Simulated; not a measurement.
Write a Python script for the program, Python API that makes vertical energies of changing the electron count of CH4ClFNV, SMILES [CH3][V](=[NH])([F])[Cl]. Settings (for the species named): CAM-B3LYP, def2-SVPD basis, multiplicity 1.

```xyz
9

C    -1.3902   -0.1751    0.1575
V     0.6810    0.0941    0.2717
N     1.4564   -0.9096   -1.0592
F     1.3659   -0.4884    1.9949
Cl    1.2437    2.3420   -0.0354
H    -1.7828    0.1928   -0.8645
H    -1.8975    0.5096    0.9166
H    -1.6691   -1.1748    0.3151
H     2.0811   -0.4368   -1.7137
```

`ch4clfnv.py`
```python
import dft as az

BASIS = "def2-SVPD"
FUNCTIONAL = "CAM-B3LYP"


def single_point(molecule, charge=0, unpaired=0):
    calc = molecule.calculation().basis(gaussian=BASIS).functional(FUNCTIONAL)
    if charge:
        calc = calc.charge(charge)
    if unpaired:
        calc = calc.spin("collinear", total=unpaired)
    return calc.run(threads=1).report["free_energy_ev"]


def main() -> None:
    geometry_ang = [
        ("C", (-1.3902, -0.1751, 0.1575)),
        ("V", (0.681, 0.0941, 0.2717)),
        ("N", (1.4564, -0.9096, -1.0592)),
        ("F", (1.3659, -0.4884, 1.9949)),
        ("Cl", (1.2437, 2.342, -0.0354)),
        ("H", (-1.7828, 0.1928, -0.8645)),
        ("H", (-1.8975, 0.5096, 0.9166)),
        ("H", (-1.6691, -1.1748, 0.3151)),
        ("H", (2.0811, -0.4368, -1.7137)),
    ]
    mol = az.Crystal.molecule()
    for symbol, xyz in geometry_ang:
        mol = mol.atom(symbol, xyz)

    parent = single_point(mol, 0, 0)
    cation = single_point(mol, 1, 1)
    print(f"E(N)   = {parent:.5f} eV")
    print(f"E(N-1) = {cation:.5f} eV  (1 unpaired)")
    print(f"vertical ionisation energy {cation - parent:.3f} eV")
    anion = single_point(mol, -1, 1)
    print(f"E(N+1) = {anion:.5f} eV  (1 unpaired)")
    print(f"vertical electron affinity {parent - anion:.3f} eV" + ("" if anion < parent else " (unbound in this basis)"))
    print(f"fundamental gap IP - EA = {cation + anion - 2 * parent:.3f} eV")


if __name__ == "__main__":
    main()
```

```console
$ python ch4clfnv.py
E(N)   = -43508.51125 eV
E(N-1) = -43498.13575 eV  (1 unpaired)
vertical ionisation energy 10.376 eV
E(N+1) = -43512.39784 eV  (1 unpaired)
vertical electron affinity 3.887 eV
fundamental gap IP - EA = 6.489 eV
```

At this unrelaxed geometry removing an electron costs 10.38 eV and adding one releases 3.89 eV.

Reading the output:
- Total energies depend on the basis set; only differences at equal settings carry meaning.
- The geometry is a force-field or estimated start, not a minimum of this method, and the basis set is short of its limit. All parts are taken at fixed geometry, without zero-point energy. At an unrelaxed start these energies can be a whole eV from those at the minimum, and a small affinity can change sign.
- The expectation value of S² is noticeably off S(S+1) in at least one run, so that state is spin-contaminated.
- Hardware and time: 3.6 min on 1 thread of Arm Neoverse V2 (shared host), peak memory 1.1 GiB.
